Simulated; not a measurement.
A first try at energies of removing a hydrogen of CH₆FGeNSi, SMILES [F][GeH2][N]=C[SiH3], using the DFT code, driven from Python.

The script, `bde.py`:
```python
"""X-H bond energies of CH6FGeNSi without relaxation."""

import logging
import sys

import dft as az

logging.basicConfig(stream=sys.stdout, format="%(levelname)s:%(name)s:%(message)s")
logger = logging.getLogger("calc")
logger.setLevel(logging.INFO)


def energy_of(molecule, charge=0, unpaired=0):
    calc = molecule.calculation().basis("def2-SVP").functional("pbe")
    if charge:
        calc = calc.charge(charge)
    if unpaired:
        calc = calc.spin("collinear", total=unpaired)
    return calc.run(threads=1).report["free_energy_ev"]

def without(molecule, index):
    rest = az.Crystal.molecule()
    for i, site in enumerate(molecule.cartesian_sites):
        if i != index:
            rest = rest.atom(site.symbol, site.position_ang)
    return rest

geometry_ang = [
    ("F", [-2.8634, 0.7858, 0.644]),
    ("Ge", [-1.3768, 1.6738, 0.62]),
    ("N", [-0.0229, 0.4453, 0.5681]),
    ("C", [0.2035, -0.3794, -0.3892]),
    ("Si", [1.5206, -1.606, -0.4021]),
    ("H", [-1.291, 2.5991, -0.635]),
    ("H", [-1.2255, 2.549, 1.9017]),
    ("H", [-0.539, -0.3795, -1.2168]),
    ("H", [0.9798, -2.9482, -0.3519]),
    ("H", [2.3439, -1.4057, 0.8427]),
    ("H", [2.3361, -1.3911, -1.5608]),
]
mol = az.Crystal.molecule()
for symbol, xyz in geometry_ang:
    mol = mol.atom(symbol, xyz)

whole = energy_of(mol, 0)
hydrogen = energy_of(az.Crystal.molecule().atom("H", (0, 0, 0)), 0, 1)
logger.info(f"E(molecule) = {whole:.5f} eV, E(H) = {hydrogen:.5f} eV")
for index in [6, 7, 10]:
    radical = energy_of(without(mol, index), 0, 1)
    logger.info(f"H{index}: homolysis {23.060548 * (radical + hydrogen - whole):.1f} kcal/mol")
```

```console
$ python bde.py
Traceback (most recent call last):
  File "bde.py", line 45, in <module>
    whole = energy_of(mol, 0)
  File "bde.py", line 14, in energy_of
    calc = molecule.calculation().basis("def2-SVP").functional("pbe")
           ~~~~~~~~~~~~~~~~~~~~~~~~~~~~^^^^^^^^^^^^
  ...
dft.errors.InputError: .basis: cutoff (an energy: a number in eV, or e.g. 30 * az.Ry) is a number, got 'def2-SVP'
```
(Library frames cut from the traceback.)

Why does it end like this?

The fault: the basis name must go under gaussian=. Mended:

```diff
--- before
+++ after
@@ -13,3 +13,7 @@
 def energy_of(molecule, charge=0, unpaired=0):
-    calc = molecule.calculation().basis("def2-SVP").functional("pbe")
+    calc = (
+        molecule.calculation()
+        .basis(gaussian="def2-SVP")
+        .functional("pbe")
+    )
     if charge:
```

After the fix:

```console
$ python bde.py
INFO:calc:E(molecule) = -69704.64186 eV, E(H) = -13.56840 eV
INFO:calc:H6: homolysis 85.9 kcal/mol
INFO:calc:H7: homolysis 84.4 kcal/mol
INFO:calc:H10: homolysis 86.1 kcal/mol
```

Reading the output:
- Total energies depend on the basis set; only differences at equal settings carry meaning.
- The geometry is a force-field or estimated start, not a minimum of this method, and the basis set is short of its limit. All parts are taken at fixed geometry, without zero-point energy.
- Timing: 30 s on 1 thread of Arm Neoverse V1, on a shared host, peak memory 0.25 GiB.
